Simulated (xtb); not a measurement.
**CH6GaO2Si− (SMILES C1[O][GaH2-][O][SiH2]1) at GFN2-xTB**

Aim: the energy change on altering one bond length of CH6GaO2Si− at GFN2-xTB, from 2 runs. 

Program for the calculation: xtb 6.7.1.

### Step 1. Starting point

CH6GaO2Si− has 11 atoms, charge -1, and is taken as a singlet. SMILES: `C1[O][GaH2-][O][SiH2]1`. The shape comes from GFN2-xTB, which is rough for such elements, and wasn't checked as a minimum. This is one conformer, not always the lowest.

Bond lengths: C1–O2 1.418 Å, O2–Ga3 1.823 Å, Ga3–O4 1.917 Å, C1–Si5 1.917 Å, O4–Si5 1.588 Å, C1–H6 1.101 Å, C1–H7 1.101 Å, Ga3–H8 1.564 Å, Ga3–H9 1.564 Å, Si5–H10 1.477 Å, Si5–H11 1.477 Å. Some angles: C1–O2–Ga3 118.1°, O2–C1–Si5 109.0°, O2–Ga3–O4 96.4°, Ga3–O4–Si5 111.8°, C1–Si5–O4 104.7°, O2–C1–H6 108.6°, O2–C1–H7 108.7°, Si5–C1–H6 112.1°, Si5–C1–H7 112.1°, O2–Ga3–H8 113.8°.

### Step 2. Energy and forces at GFN2-xTB

in.coord reads:

```
$coord angs
    -0.4130300     1.2412600    -0.0563500  C
    -0.7068900     0.5335500     1.1371600  O
    -0.1563400    -1.1994700     1.2660400  Ga
     0.6862600    -1.2843200    -0.4539800  O
     0.5457800     0.0844300    -1.2474300  Si
     0.1661200     2.1417800     0.2018200  H
    -1.3570800     1.5980500    -0.4967800  H
    -1.3289400    -2.2326700     1.3208700  H
     0.9084200    -1.4356900     2.3870400  H
     1.8721400     0.6551700    -1.5592500  H
    -0.2164400    -0.1020900    -2.4991400  H
$end
```

Started as:

```
$ xtb -c -1 --grad -- in.coord > out.txt 2> xtb.err
```

What it wrote, cut to the lines that bear on the results:

```text
* xtb version 6.7.1
[...]
          :  # basis functions                  38          :
[...]
          :  # electrons                        30          :
[...]
          :  Hamiltonian                  GFN2-xTB          :
[...]
          :  net charge                         -1          :
          :  unpaired electrons                  0          :
[...]
   *** convergence criteria satisfied after 14 iterations ***
[...]
         ::                     SUMMARY                     ::
         :::::::::::::::::::::::::::::::::::::::::::::::::::::
         :: total energy             -16.608575815622 Eh    ::
         :: gradient norm              0.000413756686 Eh/a0 ::
         :: HOMO-LUMO gap              5.037301992652 eV    ::
         ::.................................................::
         :: SCC energy               -16.702967802919 Eh    ::
         :: -> isotropic ES            0.184974490963 Eh    ::
         :: -> anisotropic ES         -0.002508291869 Eh    ::
         :: -> anisotropic XC         -0.001161788697 Eh    ::
         :: -> dispersion             -0.008967652571 Eh    ::
         :: repulsion energy           0.094391987297 Eh    ::
         :: add. restraining           0.000000000000 Eh    ::
         :: total charge              -1.000000000000 e     ::
         :::::::::::::::::::::::::::::::::::::::::::::::::::::
[...]
        15        2.0000           -0.2071386              -5.6365 (HOMO)
        16                         -0.0220212              -0.5992 (LUMO)
[...]
     #   Z          covCN         q      C6AA      α(0)
     1   6 C        3.659     0.020    20.517     6.500
     2   8 O        1.608    -0.428    21.429     6.248
     3  31 Ga       3.830    -0.026   219.490    33.224
     4   8 O        1.508    -0.456    22.083     6.337
     5  14 Si       3.921     0.515    96.348    18.772
     6   1 H        0.923    -0.040     3.866     3.075
     7   1 H        0.923    -0.041     3.867     3.075
     8   1 H        0.902    -0.128     6.664     4.039
     9   1 H        0.902    -0.128     6.666     4.039
    10   1 H        0.914    -0.144     7.417     4.260
    11   1 H        0.914    -0.144     7.374     4.247
[...]
     #   Z sym  total        # sym  WBO       # sym  WBO       # sym  WBO
 ---------------------------------------------------------------------------
     1   6 C    3.926 --     2 O    0.994     7 H    0.986     6 H    0.986
                             5 Si   0.822
     2   8 O    2.195 --     3 Ga   1.087     1 C    0.994
     3  31 Ga   3.596 --     2 O    1.087     9 H    0.811     8 H    0.811
                             4 O    0.801
     4   8 O    2.326 --     5 Si   1.343     3 Ga   0.801
     5  14 Si   3.936 --     4 O    1.343    11 H    0.865    10 H    0.865
                             1 C    0.822
     6   1 H    0.998 --     1 C    0.986
     7   1 H    0.998 --     1 C    0.986
     8   1 H    0.984 --     3 Ga   0.811
     9   1 H    0.984 --     3 Ga   0.811
    10   1 H    0.979 --     5 Si   0.865
[...]
molecular dipole:
                 x           y           z       tot (Debye)
 q only:        0.245       1.314      -1.579
   full:        0.060       1.620      -1.417       5.473
molecular quadrupole (traceless):
[...]
          | TOTAL ENERGY              -16.608575815622 Eh   |
          | GRADIENT NORM               0.000413756686 Eh/α |
          | HOMO-LUMO GAP               5.037301992652 eV   |
           -------------------------------------------------
[...]
```

Standard error:

```text
normal termination of xtb
```

It took 0.034 s on 1 thread of Intel Xeon Platinum 8488C (Sapphire Rapids), shared host.

### Step 3. The distorted shape at the same level

in.coord reads:

```
$coord angs
    -0.0612140     1.5512520    -0.0728010  C
    -0.3550740     0.8435420     1.1207090  O
     0.1954760    -0.8894780     1.2495890  Ga
     1.0380760    -0.9743280    -0.4704310  O
     0.8975960     0.3944220    -1.2638810  Si
     0.5179360     2.4517720     0.1853690  H
    -1.0052640     1.9080420    -0.5132310  H
    -1.3289400    -2.2326700     1.3208700  H
     1.2602360    -1.1256980     2.3705890  H
     2.2239560     0.9651620    -1.5757010  H
     0.1353760     0.2079020    -2.5155910  H
$end
```

Started as:

```
$ xtb in.coord --grad -c -1 --gfn 2 | tee in.out
```

What it wrote, cut to the lines that bear on the results:

```text
* xtb version 6.7.1
[...]
          :  # basis functions                  38          :
[...]
          :  # electrons                        30          :
[...]
          :  Hamiltonian                  GFN2-xTB          :
[...]
          :  net charge                         -1          :
          :  unpaired electrons                  0          :
[...]
   *** convergence criteria satisfied after 14 iterations ***
[...]
         ::                     SUMMARY                     ::
         :::::::::::::::::::::::::::::::::::::::::::::::::::::
         :: total energy             -16.591390627940 Eh    ::
         :: gradient norm              0.036576124596 Eh/a0 ::
         :: HOMO-LUMO gap              4.582611474431 eV    ::
         ::.................................................::
         :: SCC energy               -16.681970256537 Eh    ::
         :: -> isotropic ES            0.181548191076 Eh    ::
         :: -> anisotropic ES          0.000796755976 Eh    ::
         :: -> anisotropic XC         -0.000017048662 Eh    ::
         :: -> dispersion             -0.009775515078 Eh    ::
         :: repulsion energy           0.090579628597 Eh    ::
         :: add. restraining           0.000000000000 Eh    ::
         :: total charge              -1.000000000000 e     ::
         :::::::::::::::::::::::::::::::::::::::::::::::::::::
[...]
        15        2.0000           -0.2105229              -5.7286 (HOMO)
        16                         -0.0421150              -1.1460 (LUMO)
[...]
molecular dipole:
                 x           y           z       tot (Debye)
 q only:        0.106       1.160      -1.551
   full:        0.002       1.481      -1.350       5.095
molecular quadrupole (traceless):
[...]
          | TOTAL ENERGY              -16.591390627940 Eh   |
          | GRADIENT NORM               0.036576124596 Eh/α |
          | HOMO-LUMO GAP               4.582611474431 eV   |
           -------------------------------------------------
[...]
```

Standard error:

```text
normal termination of xtb
```

It took 0.033 s on 1 thread of Intel Xeon Platinum 8488C (Sapphire Rapids), shared host.

### Step 4. Results

At GFN2-xTB:

| quantity | value |
| --- | --- |
| first shape: total energy | -16.60858 Eh |
| first shape: HOMO energy | -5.64 eV |
| first shape: LUMO energy | -0.60 eV |
| first shape: HOMO–LUMO gap | 5.04 eV |
| first shape: dispersion energy | -23.54 kJ/mol |
| first shape: largest force on an atom | 0.011 eV/Å |
| first shape: mean polarisability (D4 model) | 93.8 bohr³ |
| distorted shape: total energy | -16.59139 Eh |
| distorted shape: HOMO energy | -5.73 eV |
| distorted shape: LUMO energy | -1.15 eV |
| distorted shape: HOMO–LUMO gap | 4.58 eV |
| distorted shape: dispersion energy | -25.67 kJ/mol |
| distorted shape: largest force on an atom | 1.438 eV/Å |
| distorted shape: mean polarisability (D4 model) | 100.0 bohr³ |
| energy change with the Ga3–H8 bond stretched from 1.564 to 2.033 Å | 0.468 eV |

What this shows: With the Ga3–H8 bond stretched from 1.564 to 2.033 Å the energy rises by 0.47 eV (10.8 kcal/mol).
